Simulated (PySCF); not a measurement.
# C2H5F3GeOSi: magnetic properties

Aim: compute the magnetic properties of C2H5F3GeOSi (`O=C([SiH2][GeH3])C(F)(F)F`).

Programs: PySCF 2.14.0, with routines of our own; each step states its level. All values are computed. Atoms count from 0.

## 1. The system as given

13 atoms, charge 0, multiplicity 1; geometry from: GFN2-xTB.

## 2. Magnetic properties: GIAO B97-2/pcSseg-1

The job: settings as JSON, then the geometry in Å.

```
{"job": {"kind": "mag", "xc": "B97-2", "basis": "pcSseg-1", "isotopologues": 2}, "charge": 0, "multiplicity": 1}
O      1.717607     0.556725    -1.981674
C      1.159050     0.384839    -0.935586
Si    -0.324802     1.359676    -0.214213
Ge    -1.808544    -0.286333     0.533169
C      1.542724    -0.802509    -0.026896
F      0.633657    -1.790142    -0.186543
F      2.745961    -1.328136    -0.222427
F      1.461831    -0.437805     1.266985
H      0.267722     2.149195     0.866398
H     -0.762667     2.221252    -1.308798
H     -2.168204    -1.317545    -0.486012
H     -1.351313    -1.034281     1.739991
H     -3.117411     0.325551     0.937879
```

Method: GIAO B97-2/pcSseg-1 magnetisability, rotational g tensor and spin-rotation constants, non-relativistic, gas phase.

Run with:

```
$ OMP_NUM_THREADS=1 python excited_run.py task.json out
```

The driver reads the jobs from task.json and runs them one after another.

Output:

```text
coarse grid: 57632 points
cycle   1  E = -2820.3169448119  dE =  5.428e-01  |g| = 1.368e+00  |ddm| = 3.400e+00
cycle   2  E = -2819.4034139246  dE =  9.135e-01  |g| = 2.590e+00  |ddm| = 2.693e+00
cycle   3  E = -2820.5530246460  dE = -1.150e+00  |g| = 4.428e-01  |ddm| = 2.268e+00
cycle   4  E = -2820.5830714860  dE = -3.005e-02  |g| = 1.600e-01  |ddm| = 3.753e-01
cycle   5  E = -2820.5869884196  dE = -3.917e-03  |g| = 3.370e-02  |ddm| = 1.059e-01
cycle   6  E = -2820.5871397993  dE = -1.514e-04  |g| = 9.976e-03  |ddm| = 2.217e-02
cycle   7  E = -2820.5871550560  dE = -1.526e-05  |g| = 1.905e-03  |ddm| = 9.295e-03
cycle   8  E = -2820.5871557596  dE = -7.035e-07  |g| = 5.509e-04  |ddm| = 2.204e-03
final grid: 120264 points
cycle   9  E = -2820.5872653999  dE =  2.811e-08  |g| = 9.438e-04  |ddm| = 2.223e-03
cycle  10  E = -2820.5872649557  dE =  4.443e-07  |g| = 1.842e-03  |ddm| = 1.842e-03
cycle  11  E = -2820.5872655501  dE = -5.944e-07  |g| = 2.214e-04  |ddm| = 1.265e-03
cycle  12  E = -2820.5872655586  dE = -8.464e-09  |g| = 2.799e-05  |ddm| = 1.481e-04
cycle  13  E = -2820.5872655587  dE = -1.519e-10  |g| = 4.484e-06  |ddm| = 3.011e-05
converged SCF energy = -2820.5872655587

Magnetisability tensor (1e-30 J/T^2)
    -1384.64      -13.97      -88.65
      -13.97    -1355.05      -94.84
      -88.65      -94.84    -1195.28
isotropic -1311.66   principal values   -1451.25  -1355.05  -1128.67
isotropic susceptibility -78.990 1e-6 cm^3/mol

Inertial axes            a          b          c
rot. const./GHz      1.8895     0.7723     0.6456
chi total           -80.365    -73.995    -82.609
chi diamagnetic    -713.297  -1459.494  -1744.217
chi paramagnetic    632.932   1385.498   1661.607
quadrupole/D A       -3.742      0.938      2.804
g nuclear            0.5290     0.4860     0.4923
g electronic        -0.5618    -0.5027    -0.5040
g total             -0.0328    -0.0167    -0.0117

Spin-rotation constants (kHz, H = +C I.J)
atom  isotope        aa         bb         cc
  5    19F        2.352      1.076      0.800
  6    19F        1.616      1.078      0.661
  7    19F        2.176      1.207      0.623
  8     1H       -0.172     -0.078      0.028
  9     1H       -0.173      0.012     -0.053
 10     1H       -0.178     -0.070      0.012
 11     1H       -0.168     -0.001     -0.047
 12     1H        0.043     -0.071     -0.063
  0    17O*      -1.470     -0.781     -0.234
  1    13C*       0.802      0.473      0.211
  2   29Si*      -0.984     -0.397     -0.370
  3   73Ge*      -0.440     -0.178     -0.149
  4    13C*       0.520      0.247      0.187
* in the singly substituted isotopologue

Isotopologues: g along a, b, c
2H    at 8,9,10,11,12      -0.0305    -0.0161    -0.0114
18O   at 0                 -0.0321    -0.0165    -0.0114
```

It took 62 s on 1 thread of Arm Neoverse N1, shared host; peak memory 0.87 GiB.

In short:

```csv
quantity,value
magnetisability,-1312·10⁻³⁰ J/T²
molar susceptibility,-79.0·10⁻⁶ cm³/mol
"rotational g (a, b, c)","-0.0328, -0.0167, -0.0117"
```

## 3. Magnetic properties: GIAO KT3/cc-pVDZ

The job, as its differences from that of step 2:

```diff
@@ -1,2 +1,2 @@
-{"job": {"kind": "mag", "xc": "B97-2", "basis": "pcSseg-1", "isotopologues": 2}, "charge": 0, "multiplicity": 1}
+{"job": {"kind": "mag", "xc": "KT3", "basis": "cc-pVDZ"}, "charge": 0, "multiplicity": 1}
 O      1.717607     0.556725    -1.981674
```

With the program's defaults for keys left out, this is: GIAO KT3/cc-pVDZ magnetisability, rotational g tensor and spin-rotation constants, non-relativistic, gas phase.

Output:

```text
coarse grid: 57632 points
cycle   1  E = -2836.1513030679  dE =  6.917e-01  |g| = 1.327e+00  |ddm| = 7.058e+00
cycle   2  E = -2834.0937406535  dE =  2.058e+00  |g| = 3.407e+00  |ddm| = 5.453e+00
cycle   3  E = -2836.4113899265  dE = -2.318e+00  |g| = 5.351e-01  |ddm| = 4.278e+00
cycle   4  E = -2836.4555296032  dE = -4.414e-02  |g| = 2.860e-01  |ddm| = 9.833e-01
cycle   5  E = -2836.4708111470  dE = -1.528e-02  |g| = 4.396e-02  |ddm| = 3.512e-01
cycle   6  E = -2836.4712406802  dE = -4.295e-04  |g| = 1.380e-02  |ddm| = 9.171e-02
cycle   7  E = -2836.4712858205  dE = -4.514e-05  |g| = 4.457e-03  |ddm| = 2.542e-02
cycle   8  E = -2836.4712896578  dE = -3.837e-06  |g| = 1.403e-03  |ddm| = 6.478e-03
final grid: 120264 points
cycle   9  E = -2836.4714313848  dE =  1.203e-06  |g| = 2.959e-03  |ddm| = 6.476e-03
cycle  10  E = -2836.4714225533  dE =  8.831e-06  |g| = 7.314e-03  |ddm| = 1.180e-02
cycle  11  E = -2836.4714328090  dE = -1.026e-05  |g| = 1.168e-03  |ddm| = 8.689e-03
cycle  12  E = -2836.4714330768  dE = -2.679e-07  |g| = 1.021e-04  |ddm| = 1.365e-03
cycle  13  E = -2836.4714330795  dE = -2.634e-09  |g| = 1.335e-05  |ddm| = 1.986e-04
cycle  14  E = -2836.4714330795  dE = -4.002e-11  |g| = 5.553e-06  |ddm| = 2.903e-05
converged SCF energy = -2836.4714330795

Magnetisability tensor (1e-30 J/T^2)
    -1357.32      -10.89      -82.22
      -10.89    -1329.59      -83.19
      -82.22      -83.19    -1186.73
isotropic -1291.21   principal values   -1416.16  -1331.07  -1126.42
isotropic susceptibility -77.759 1e-6 cm^3/mol

Inertial axes            a          b          c
rot. const./GHz      1.8895     0.7723     0.6456
chi total           -78.970    -73.356    -80.950
chi diamagnetic    -709.577  -1455.159  -1739.884
chi paramagnetic    630.607   1381.803   1658.934
quadrupole/D A       -3.047      0.589      2.458
g nuclear            0.5290     0.4860     0.4923
g electronic        -0.5598    -0.5014    -0.5032
g total             -0.0307    -0.0154    -0.0109

Spin-rotation constants (kHz, H = +C I.J)
atom  isotope        aa         bb         cc
  5    19F        2.284      1.018      0.784
  6    19F        1.628      1.015      0.644
  7    19F        2.111      1.146      0.627
  8     1H       -0.172     -0.079      0.029
  9     1H       -0.171      0.012     -0.054
 10     1H       -0.176     -0.070      0.012
 11     1H       -0.167     -0.001     -0.046
 12     1H        0.044     -0.070     -0.062
  0    17O*      -1.278     -0.675     -0.206
  1    13C*       0.739      0.418      0.197
  2   29Si*      -0.853     -0.346     -0.323
  3   73Ge*      -0.378     -0.153     -0.130
  4    13C*       0.486      0.235      0.175
* in the singly substituted isotopologue
```

It took 62 s on 1 thread of Arm Neoverse N1, shared host; peak memory 0.68 GiB.

Key values:

```csv
quantity,value
magnetisability,-1291·10⁻³⁰ J/T²
molar susceptibility,-77.8·10⁻⁶ cm³/mol
"rotational g (a, b, c)","-0.0307, -0.0154, -0.0109"
```

## 4. Magnetic properties: common gauge origin LDA/cc-pVDZ

The job, as its differences from that of step 3:

```diff
@@ -1,2 +1,2 @@
-{"job": {"kind": "mag", "xc": "KT3", "basis": "cc-pVDZ"}, "charge": 0, "multiplicity": 1}
+{"job": {"kind": "mag", "xc": "LDA", "basis": "cc-pVDZ", "gauge": [0, 5, 0], "scf": {"max_cycle": 86}}, "charge": 0, "multiplicity": 1}
 O      1.717607     0.556725    -1.981674
```

With the program's defaults for keys left out, this is: common gauge origin LDA/cc-pVDZ magnetisability, rotational g tensor and spin-rotation constants, non-relativistic, gas phase.

Output:

```text
final grid: 120264 points
cycle   1  E = -2812.7490188029  dE =  6.349e-01  |g| = 1.129e+00  |ddm| = 6.924e+00
cycle   2  E = -2811.0019792746  dE =  1.747e+00  |g| = 3.133e+00  |ddm| = 4.891e+00
cycle   3  E = -2812.9384058514  dE = -1.936e+00  |g| = 4.621e-01  |ddm| = 3.897e+00
cycle   4  E = -2812.9697648910  dE = -3.136e-02  |g| = 2.517e-01  |ddm| = 8.313e-01
cycle   5  E = -2812.9810464001  dE = -1.128e-02  |g| = 3.809e-02  |ddm| = 3.009e-01
cycle   6  E = -2812.9813521093  dE = -3.057e-04  |g| = 1.313e-02  |ddm| = 7.611e-02
cycle   7  E = -2812.9813948580  dE = -4.275e-05  |g| = 4.011e-03  |ddm| = 2.452e-02
cycle   8  E = -2812.9813976571  dE = -2.799e-06  |g| = 1.451e-03  |ddm| = 5.500e-03
cycle   9  E = -2812.9813980438  dE = -3.868e-07  |g| = 5.203e-04  |ddm| = 2.244e-03
cycle  10  E = -2812.9813981067  dE = -6.283e-08  |g| = 1.229e-04  |ddm| = 9.799e-04
cycle  11  E = -2812.9813981107  dE = -4.025e-09  |g| = 3.618e-05  |ddm| = 2.882e-04
cycle  12  E = -2812.9813981110  dE = -2.742e-10  |g| = 1.970e-05  |ddm| = 7.811e-05
converged SCF energy = -2812.9813981110

Magnetisability tensor (1e-30 J/T^2)
   -99228.89     7872.40    -1451.03
     7872.40   -13835.71    -2438.52
    -1451.03    -2438.52  -107357.21
isotropic -73473.94   principal values -107621.52 -99753.80 -13046.49
isotropic susceptibility -4424.704 1e-6 cm^3/mol

Inertial axes            a          b          c
rot. const./GHz      1.8895     0.7723     0.6456
chi total         -6001.702  -2221.683  -5050.727
chi diamagnetic    -710.719  -1456.196  -1740.901
chi paramagnetic  -5290.983   -765.487  -3309.826
quadrupole/D A       -2.917      0.541      2.377
g nuclear            0.5290     0.4860     0.4923
g electronic         4.6966     0.2777     1.0039
g total              5.2256     0.7637     1.4962

Spin-rotation constants (kHz, H = +C I.J)
atom  isotope        aa         bb         cc
  5    19F        4.244      1.021      1.004
  6    19F        1.736      1.147      0.943
  7    19F        1.671      0.208      0.480
  8     1H       -4.609     -1.343     -0.811
  9     1H       -3.806      0.023     -1.647
 10     1H        7.591      1.958      0.668
 11     1H        5.406     -1.457      2.519
 12     1H       -2.698      0.341     -0.016
  0    17O*      -1.189     -0.804     -0.157
  1    13C*       0.339      0.333     -0.031
  2   29Si*      -0.076     -0.231     -0.051
  3   73Ge*      -0.413     -0.143     -0.131
  4    13C*       0.117      0.120     -0.007
* in the singly substituted isotopologue
```

Wall time 29 s (1 thread of Arm Neoverse N1, shared host); peak memory 0.61 GiB.

It converged, yet the result is unsound: a common gauge origin replaces GIAOs, so the magnetic properties depend on where the origin lies.

## 5. Magnetic properties side by side

```csv
level,ξ (10⁻³⁰ J/T²),g(a),g(b),gap (eV),functions,time
GIAO B97-2/pcSseg-1,-1312,-0.0328,-0.0167,5.20,192,62 s
GIAO KT3/cc-pVDZ,-1291,-0.0307,-0.0154,3.13,154,62 s
```

## 6. Outcome

```
                                            quantity                               value
       magnetisability (step 2, GIAO B97-2/pcSseg-1)                    -1312·10⁻³⁰ J/T²
  molar susceptibility (step 2, GIAO B97-2/pcSseg-1)                  -79.0·10⁻⁶ cm³/mol
rotational g (a, b, c) (step 2, GIAO B97-2/pcSseg-1)           -0.0328, -0.0167, -0.0117
                     magnetisability over the levels           -1312 to -1291·10⁻³⁰ J/T²
                                                runs  0 failed, 1 ended on unsound input
```

What this shows: Steps that list no spin-orbit terms leave them out, which matters at and beside the heavy atoms. The magnetisability spreads by 1.6 % over 2 levels of like cost. Two levels can agree by chance, so this spread shows no convergence. Vibrational averaging and real surroundings are missing from these values.
